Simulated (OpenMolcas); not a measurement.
# Be2S2 ((BeS)2 ring): levels of theory compared

Wanted: a comparison of 6 runs (HF/STO-3G, HF/3-21G, B3LYP/6-31G*, PBE0/def2-TZVP, MCPF/ANO-L-MB, CPF/3-21G) of Be2S2 ((BeS)2 ring). 

The results are computed with OpenMolcas 26.06.

3 further runs of the same task are left out: 3 set aside as unsound or not needed.

### Step 1. Starting point

Be2S2: 4 atoms, total charge 0, spin state singlet. The shape comes from GFN2-xTB, which is rough for such elements, and wasn't checked as a minimum.

Bond lengths: Be1–S2 1.971 Å, S2–Be3 1.976 Å, Be1–S4 1.975 Å, Be3–S4 1.972 Å. Angles: Be1–S2–Be3 60.4°, S2–Be1–S4 119.6°, S2–Be3–S4 119.6°, Be1–S4–Be3 60.4°.

### Step 2. Energy and gradient at HF/STO-3G (run 1)

The input, struct.xyz:

```xyz
4

Be    -0.163610     0.458440    -0.865020
S      1.547970     0.711670     0.078920
Be     0.163550    -0.458440     0.865820
S     -1.547910    -0.711670    -0.079720
```

The input, test.inp:

```
&gateway
baslib
$CurrDir
coord
struct.xyz
basis
STO-3G
group
NoSym
&seward
&scf
thresholds
1e-10 1e-07 1e-07 1e-05
prorbitals
1 1
&alaska
```

The basis set STO-3G is read from a file made from the Basis Set Exchange's data (not shown).

Launch:

```
$ export MOLCAS_MEM=1860
$ pymolcas test.inp > test.log
```

The log of the run:

```text
--- Start Module: gateway ---
[...]
--- Stop Module: gateway /rc=_RC_ALL_IS_WELL_ ---
[...]
      Basis functions           28
[...]
--- Start Module: scf ---
[...]
       Convergence after  14 Iterations
[...]
::    Total SCF energy                               -815.3836773675
[...]
      Total spin, S                                     0.0000000000
[...]
      Total electronic charge=   40.000000
      Total            charge=   -0.000000
[...]
      Dipole Moment (debye):
      Origin of the operator (angstrom)=    0.0000    0.0000   -0.0002
                   X=  1.5249E-04               Y= -1.1079E-03               Z=  4.5415E-03           Total=  4.6772E-03
      Quadrupole Moment (debye*angstrom):
[...]
--- Stop Module: scf /rc=_RC_ALL_IS_WELL_ ---
--- Start Module: alaska ---
[...]
 *              Molecular gradients               *
 **************************************************
  Irreducible representation: a
 ------------------------------------------------------------------------------------------
                              X                       Y                       Z
 ------------------------------------------------------------------------------------------
  BE1              -3.77354117642725E-03    1.16124434552729E-02   -2.15659079540877E-02
  S2                5.83205247859979E-02    2.69560688861787E-02    2.69538144695469E-03
  BE3               3.77745297819509E-03   -1.16723845490796E-02    2.17920217405858E-02
  S4               -5.83244365877356E-02   -2.68961277923871E-02   -2.92149523345320E-03
 ------------------------------------------------------------------------------------------
--- Stop Module: alaska /rc=_RC_ALL_IS_WELL_ ---
[...]
```

It took 2.5 s on 1 thread of Intel Xeon Platinum 8259CL at 2.50GHz (Skylake/Cascade Lake), shared host; peak memory 0.37 GiB.

### Step 3. Energy and forces at HF/3-21G (run 2)

The input, mol.inp:

```
&gateway
  baslib
  $CurrDir
  coord
  4
  bohr
  Be    -0.30917809     0.86632604    -1.63465089
  S      2.92523935     1.34486139     0.14913719
  Be     0.30906471    -0.86632604     1.63616267
  S     -2.92512597    -1.34486139    -0.15064897
  basis
  3-21G
  group
  NoSym

&seward

&scf
  thresholds
  1e-10 1e-07 1e-07 1e-05
  prorbitals
  1 2

&alaska
```

The basis set 3-21G is read from a file made from the Basis Set Exchange's data (not shown).

Launch:

```
$ export MOLCAS_MEM=1860
$ pymolcas mol.inp > mol.log
```

The log of the run:

```text
--- Start Module: gateway ---
[...]
--- Stop Module: gateway /rc=_RC_ALL_IS_WELL_ ---
[...]
      Basis functions           44
[...]
--- Start Module: scf ---
[...]
       Convergence after  13 Iterations
[...]
::    Total SCF energy                               -820.3712314819
[...]
      Total spin, S                                     0.0000000000
[...]
      Total electronic charge=   40.000000
      Total            charge=   -0.000000
[...]
      Dipole Moment (debye):
      Origin of the operator (angstrom)=    0.0000    0.0000   -0.0002
                   X= -1.3833E-04               Y= -8.3759E-04               Z=  6.2580E-03           Total=  6.3153E-03
      Quadrupole Moment (debye*angstrom):
[...]
--- Stop Module: scf /rc=_RC_ALL_IS_WELL_ ---
--- Start Module: alaska ---
[...]
 *              Molecular gradients               *
 **************************************************
  Irreducible representation: a
 ------------------------------------------------------------------------------------------
                              X                       Y                       Z
 ------------------------------------------------------------------------------------------
  BE1               1.74442008246611E-03   -3.16547464422223E-03    6.50695096603116E-03
  S2                1.22737533635444E-02    5.85499824147995E-03    2.42465134910108E-04
  BE3              -1.73948375451749E-03    3.11195810224163E-03   -6.32544741128260E-03
  S4               -1.22786896915006E-02   -5.80148169950245E-03   -4.23968689658216E-04
 ------------------------------------------------------------------------------------------
--- Stop Module: alaska /rc=_RC_ALL_IS_WELL_ ---
[...]
```

It took 2.9 s on 1 thread of Intel Xeon Platinum 8259CL at 2.50GHz (Skylake/Cascade Lake), shared host; peak memory 0.38 GiB.

Runs 3 to 5 aren't shown in full; the table further down has their settings and results.

### Step 4. The energy at CPF/3-21G (run 6)

The input, job.input:

```
* Be2S2 CPF
>>> EXPORT MOLCAS_PRINT=2

&gateway
  coord
  4
  angstrom
  Be      -0.163610       0.458440      -0.865020
  S        1.547970       0.711670       0.078920
  Be       0.163550      -0.458440       0.865820
  S       -1.547910      -0.711670      -0.079720
  basis=3-21G
  group=NoSym

&seward

&scf
  prorbitals=1 1

&motra
  frozen=10

&guga
  electrons=20
  spin=1
  inactive=10
  active=0
  ciall=1

&cpf
  cpf
```

Launch:

```
$ export MOLCAS_MEM=1860
$ pymolcas job.input > job.log
```

The log of the run:

```text
--- Start Module: gateway ---
[...]
--- Stop Module: gateway /rc=_RC_ALL_IS_WELL_ ---
[...]
      Basis functions           44
[...]
       Convergence after  10 Iterations
[...]
::    Total SCF energy                               -820.3712314820
[...]
      Total spin, S                                     0.0000000000
[...]
      *** WARNING: Default frozen orbitals is overwritten by user input.
      *** Default values:  12
[...]
--- Start Module: guga ---
[...]
--- Stop Module: guga /rc=_RC_ALL_IS_WELL_ ---
--- Start Module: cpf ---
[...]
      Active orbitals                            0       0
[...]
      Spin quantum number                      0.0
[...]
     FINAL CPF ENERGY         -820.54614994
     FINAL CORRELATION ENERGY   -0.17491846  REFERENCE ENERGY    -820.37123148
[...]
      Total electronic charge=   40.000000
      Total            charge=    0.000000
[...]
      Dipole Moment (debye):
      Origin of the operator (angstrom)=    0.0000    0.0000   -0.0002
                   X=  1.7185E-06               Y= -8.2279E-04               Z=  4.4342E-03           Total=  4.5099E-03
      Quadrupole Moment (debye*angstrom):
[...]
--- Stop Module: cpf /rc=_RC_ALL_IS_WELL_ ---
[...]
```

Run time: 3.3 s. Hardware: 1 thread of Intel Xeon Platinum 8259CL at 2.50GHz (Skylake/Cascade Lake), shared host; peak memory 0.38 GiB.

### Step 5. The series

| run | level | integration grid | task | energy (Eh) | dipole moment (D) of the reference | HOMO energy (eV) | LUMO energy (eV) | wall time |
| --- | --- | --- | --- | --- | --- | --- | --- | --- |
| 1 | HF/STO-3G | – | gradient | -815.383677 | 0.00 | -5.89 | 3.20 | 2.5 s |
| 2 | HF/3-21G | – | gradient | -820.371231 | 0.01 | -9.53 | -0.36 | 2.9 s |
| 3 | B3LYP/6-31G* (spherical functions) | UltraFine | gradient | -826.002381 | 0.00 | -6.53 | -2.98 | 17 s |
| 4 | PBE0/def2-TZVP | UltraFine | gradient | -825.693363 | 0.00 | -6.85 | -2.85 | 38 s |
| 5 | MCPF/ANO-L-MB | – | energy | -824.438260 | 0.01 | -9.99 | -0.78 | 3.6 s |
| 6 | CPF/3-21G | – | energy | -820.546150 | 0.01 | -9.53 | -0.36 | 3.3 s |

### Step 6. What came out

| quantity | value |
| --- | --- |
| run 6: total energy | -820.54615 Eh |
| run 6: dipole moment (mean-field density) | 0.01 D |
| run 6: HOMO energy (Hartree–Fock orbitals) | -9.53 eV |
| run 6: LUMO energy (Hartree–Fock orbitals) | -0.36 eV |
| run 6: HOMO–LUMO gap (Hartree–Fock orbitals) | 9.17 eV |
| run 6: correlation energy (10 core orbitals frozen) | -174.9 mEh |

In words: Over runs 1, 2, 3, 4 the HOMO–LUMO gap runs from 3.55 eV (B3LYP/6-31G*) to 9.17 eV (HF/3-21G). The two ends differ in method and basis. Totals of different functionals can't be ranked against each other. In runs 1, 5 the basis is minimal, so the values are rough. All runs together took 67 s, the longest 38 s.
